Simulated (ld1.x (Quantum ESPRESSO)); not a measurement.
# Curium: generating and testing a TM potential

Aim: build the potential from the settings below, then test how well it stands in for the atom: other configurations, scattering, ghost states and the plane-wave cutoff that it needs.

Method: ld1.x (Quantum ESPRESSO) 7.5, LDA (PW92), scalar-relativistic.

## 1. The atom and the settings

The settings as typed:

```
element                 : curium (Cm, Z = 96)
type                    : norm-conserving Troullier–Martins (Kleinman–Bylander form)
frozen core             : [Rn]
valence charge          : 10
reference configuration : 5f7 6d0 7s0 7p0 (charge +3)
partial waves           : 7s (bound, empty): rc 2.50 bohr; 7p (bound, empty): rc 3.00 bohr; 6d (bound, empty): rc 2.95 bohr; 5f (bound): rc 1.15 bohr
local potential         : the f channel
core correction         : Bessel-smoothed model core inside 0.95 bohr
```

The outer shells as boxes (Hund's rule for the drawing; the calculation is spin-unpolarised):

```
[Rn] core
5f [↑ ][↑ ][↑ ][↑ ][↑ ][↑ ][↑ ]
6d [  ][  ][  ][  ][  ]
7s [  ]
7p [  ][  ][  ]
```

The nodes and maxima of the atom's own shells, from an earlier all-electron run, set the scale for the radii.

All-electron outer shells of the reference configuration (LDA (PW92), scalar-relativistic, ld1.x):

| shell | level (eV) | outermost node (bohr) | outermost maximum (bohr) |
| --- | --- | --- | --- |
| 6s | -80.46 | 0.72 | 1.23 |
| 6p | -49.94 | 0.82 | 1.47 |
| 5f | -30.95 | 0.40 | 0.91 |
| 7s | -23.39 | 1.57 | 2.82 |
| 6d | -23.35 | 0.97 | 2.04 |
| 7p | -16.49 | 1.94 | 3.53 |

## 2. The generation run

Contents of Cm.in:

```
 &input
   title='Cm', zed=96., rel=1, dft='PW', iswitch=3,
   config='[Rn] 5f7 6d0 7s0 7p0',
   nld=4, rlderiv=3.25, eminld=-4.0, emaxld=5.0, deld=0.02
 /
 &inputp
   pseudotype=2, tm=.true., lloc=3,
   nlcc=.true., new_core_ps=.true., rcore=0.95,
   file_pseudopw='Cm.UPF', file_wfcaegen='ae.wfc', file_wfcncgen='nc.wfc', file_beta='beta', file_chi='chi'
 /
4
7S  1  0   0.00   0.00  2.50  2.50  0.0
7P  2  1   0.00   0.00  3.00  3.00  0.0
6D  3  2   0.00   0.00  2.95  2.95  0.0
5F  4  3   7.00   0.00  1.15  1.15  0.0
 &test
   configts(1)='5f7 6d0 7s0 7p0'
 /
```

On the command line:

```bash
$ ld1.x < Cm.in > Cm.out
```

What the program wrote to Cm.out (without the banner and most projector matrices):

```text
     Program LD1 v.7.5
     --------------------------- All-electron run ----------------------------

     Cm
     scalar relativistic calculation

     atomic number is 96.00
     dft =PW   lsd =0 sic =0 latt =0  beta=0.20 tr2=1.0E-14
     Exchange-correlation= PW
                           (   1   4   0   0   0   0   0)
     mesh =1295 r(mesh) = 100.54967 a.u. xmin = -7.00 dx = 0.01250
     1 Ry =  13.60569312 eV, c = 137.03599908

     n l     nl                  e(Ry)          e(Ha)          e(eV)
     1 0     1S 1( 2.00)     -9475.1142     -4737.5571   -128915.4965
     2 0     2S 1( 2.00)     -1802.7471      -901.3736    -24527.6243
     2 1     2P 1( 6.00)     -1473.2358      -736.6179    -20044.3946
     3 0     3S 1( 2.00)      -462.8733      -231.4367     -6297.7123
     3 1     3P 1( 6.00)      -372.4300      -186.2150     -5067.1685
     4 0     4S 1( 2.00)      -122.3255       -61.1627     -1664.3231
     4 1     4P 1( 6.00)       -92.8587       -46.4294     -1263.4073
     3 2     3D 1(10.00)      -299.4503      -149.7252     -4074.2295
     5 0     5S 1( 2.00)       -29.2942       -14.6471      -398.5678
     5 1     5P 1( 6.00)       -19.9576        -9.9788      -271.5375
     4 2     4D 1(10.00)       -65.1295       -32.5647      -886.1318
     6 0     6S 1( 2.00)        -5.9135        -2.9567       -80.4570
     5 2     5D 1(10.00)       -10.6698        -5.3349      -145.1696
     4 3     4F 1(14.00)       -36.3645       -18.1822      -494.7640
     6 1     6P 1( 6.00)        -3.6702        -1.8351       -49.9351
     5 3     5F 1( 7.00)        -2.2750        -1.1375       -30.9527
     6 2     6D 1( 0.00)        -1.7162        -0.8581       -23.3496
     7 0     7S 1( 0.00)        -1.7188        -0.8594       -23.3857
     7 1     7P 1( 0.00)        -1.2117        -0.6058       -16.4859

     final scf error:  4.6E-15 reached in  36 iterations

     Etot =  -62417.835599 Ry,  -31208.917800 Ha, -849237.916568 eV

     Ekin =   74965.048670 Ry,   37482.524335 Ha, 1019951.447157 eV
     Encl = -159289.714939 Ry,  -79644.857469 Ha,-2167246.979109 eV
     Eh   =   22895.305583 Ry,   11447.652791 Ha,  311506.501716 eV
     Exc  =    -988.474913 Ry,    -494.237457 Ha,  -13448.886332 eV

     normalization and overlap integrals

     s(1S/1S) =  1.000000  <r> =   0.0128  <r2> =    0.0002  r(max) =   0.0075
     s(2S/2S) =  1.000000  <r> =   0.0537  <r2> =    0.0034  r(max) =   0.0450
     s(2P/2P) =  1.000000  <r> =   0.0507  <r2> =    0.0032  r(max) =   0.0392
     s(3S/3S) =  1.000000  <r> =   0.1386  <r2> =    0.0220  r(max) =   0.1285
     s(3P/3P) =  1.000000  <r> =   0.1439  <r2> =    0.0241  r(max) =   0.1318
     s(4S/4S) =  1.000000  <r> =   0.2988  <r2> =    0.1007  r(max) =   0.2860
     s(4P/4P) =  1.000000  <r> =   0.3240  <r2> =    0.1191  r(max) =   0.3082
     s(3D/3D) =  1.000000  <r> =   0.1312  <r2> =    0.0201  r(max) =   0.1079
     s(5S/5S) =  1.000000  <r> =   0.6124  <r2> =    0.4191  r(max) =   0.5831
     s(5P/5P) =  1.000000  <r> =   0.6922  <r2> =    0.5377  r(max) =   0.6526
     s(4D/4D) =  1.000000  <r> =   0.3353  <r2> =    0.1292  r(max) =   0.3082
     s(6S/6S) =  1.000000  <r> =   1.3381  <r2> =    1.9983  r(max) =   1.2345
     s(5D/5D) =  1.000000  <r> =   0.8046  <r2> =    0.7350  r(max) =   0.7303
     s(4F/4F) =  1.000000  <r> =   0.3276  <r2> =    0.1250  r(max) =   0.2653
     s(6P/6P) =  1.000000  <r> =   1.6509  <r2> =    3.0551  r(max) =   1.4706
     s(5F/5F) =  1.000000  <r> =   1.1992  <r2> =    1.7393  r(max) =   0.9145
     s(6D/6D) =  1.000000  <r> =   2.3857  <r2> =    6.4419  r(max) =   2.0353
     s(7S/7S) =  1.000000  <r> =   3.0445  <r2> =   10.2797  r(max) =   2.8169
     s(7P/7P) =  1.000000  <r> =   3.8034  <r2> =   16.0941  r(max) =   3.5277

     ------------------------ End of All-electron run ------------------------

     --------------------- Generating NC pseudopotential ---------------------

      Generating local pot.: lloc=3, matching radius rcloc =   1.1500

      Computing core charge for nlcc:

       r > 0.96 : true rho core
      Core charge pseudized with two Bessel functions
      Integrated core pseudo-charge :  36.09

      Wfc   7S  rcut= 2.486  Using Troullier-Martins method

      Wfc   7P  rcut= 3.036  Using Troullier-Martins method

      Wfc   6D  rcut= 2.961  Using Troullier-Martins method

     ------------------- End of pseudopotential generation -------------------

     [... the all-electron block is printed once more ...]


     Computing logarithmic derivative in   3.25249
     Computing logarithmic derivative in   3.25249
     Computing the partial wave expansion
     R is outside the sphere for l=    0 j= 0.00
     R is outside the sphere for l=    1 j= 0.00
     R is outside the sphere for l=    2 j= 0.00
       no projector for channel:   3

     ---------------------- Testing the pseudopotential ----------------------

     Cm
     scalar relativistic calculation

     atomic number is 96.00   valence charge is 10.00
     dft =PW   lsd =0 sic =0 latt =0  beta=0.20 tr2=1.0E-14
     mesh =1295 r(mesh) = 100.54967 xmin = -7.00 dx = 0.01250

     n l     nl             e AE (Ry)        e PS (Ry)    De AE-PS (Ry)
     4 3     5F   1( 7.00)       -2.27498       -2.27487       -0.00011
     3 2     6D   1( 0.00)       -1.71617       -1.71617        0.00000
     1 0     7S   1( 0.00)       -1.71882       -1.71882       -0.00000
     2 1     7P   1( 0.00)       -1.21169       -1.21169       -0.00000

     eps = 1.2E-15  iter = 18

     Etot =  -62417.835599 Ry,  -31208.917800 Ha, -849237.916568 eV
     Etotps =  -151.332513 Ry,     -75.666257 Ha,   -2058.983736 eV

     Ekin =     108.910448 Ry,      54.455224 Ha,    1481.802137 eV
     Encl =    -181.480178 Ry,     -90.740089 Ha,   -2469.163613 eV
     Ehrt =      36.984830 Ry,      18.492415 Ha,     503.204241 eV
     Ecxc =    -115.747613 Ry,     -57.873806 Ha,   -1574.826500 eV
     (Ecc =     -99.048379 Ry,     -49.524190 Ha,   -1347.621850 eV)

     ---------------------- End of pseudopotential test ----------------------
```

It took 4.6 s on 1 thread of Neoverse-V1, shared host. (Generation and the later configuration tests together.)

All-electron and pseudo partial waves u(r) = r·R(r), from the program's wave files:

| r (bohr) | 7s AE | 7s PS | 7p AE | 7p PS |
| --- | --- | --- | --- | --- |
| 0.150 | 0.0059 | 0.0420 | 0.0249 | 0.0074 |
| 0.300 | -0.0771 | 0.0817 | -0.1087 | 0.0283 |
| 0.450 | 0.2272 | 0.1170 | 0.1465 | 0.0594 |
| 0.600 | 0.1568 | 0.1465 | 0.1999 | 0.0956 |
| 0.750 | -0.0975 | 0.1695 | 0.0575 | 0.1314 |
| 0.900 | -0.3003 | 0.1869 | -0.1275 | 0.1622 |
| 1.050 | -0.3766 | 0.2009 | -0.2668 | 0.1853 |
| 1.200 | -0.3395 | 0.2147 | -0.3348 | 0.2002 |
| 1.350 | -0.2278 | 0.2324 | -0.3369 | 0.2089 |
| 1.500 | -0.0781 | 0.2582 | -0.2887 | 0.2145 |
| 1.650 | 0.0821 | 0.2959 | -0.2067 | 0.2204 |
| 1.800 | 0.2350 | 0.3486 | -0.1053 | 0.2300 |
| 1.950 | 0.3698 | 0.4165 | 0.0043 | 0.2462 |
| 2.100 | 0.4816 | 0.4941 | 0.1138 | 0.2713 |
| 2.250 | 0.5687 | 0.5701 | 0.2175 | 0.3070 |
| 2.400 | 0.6313 | 0.6314 | 0.3114 | 0.3534 |
| 2.550 | 0.6719 | 0.6719 | 0.3933 | 0.4079 |
| 2.700 | 0.6927 | 0.6927 | 0.4619 | 0.4650 |
| 2.850 | 0.6971 | 0.6971 | 0.5173 | 0.5175 |
| 3.000 | 0.6879 | 0.6879 | 0.5596 | 0.5596 |
| 3.150 | 0.6681 | 0.6681 | 0.5897 | 0.5897 |
| 3.300 | 0.6401 | 0.6401 | 0.6085 | 0.6085 |
| 3.450 | 0.6065 | 0.6065 | 0.6176 | 0.6176 |
| 3.600 | 0.5690 | 0.5690 | 0.6181 | 0.6181 |
| 3.750 | 0.5294 | 0.5294 | 0.6114 | 0.6114 |
| 3.900 | 0.4888 | 0.4888 | 0.5986 | 0.5986 |

(Continued in part 2 of 2.)
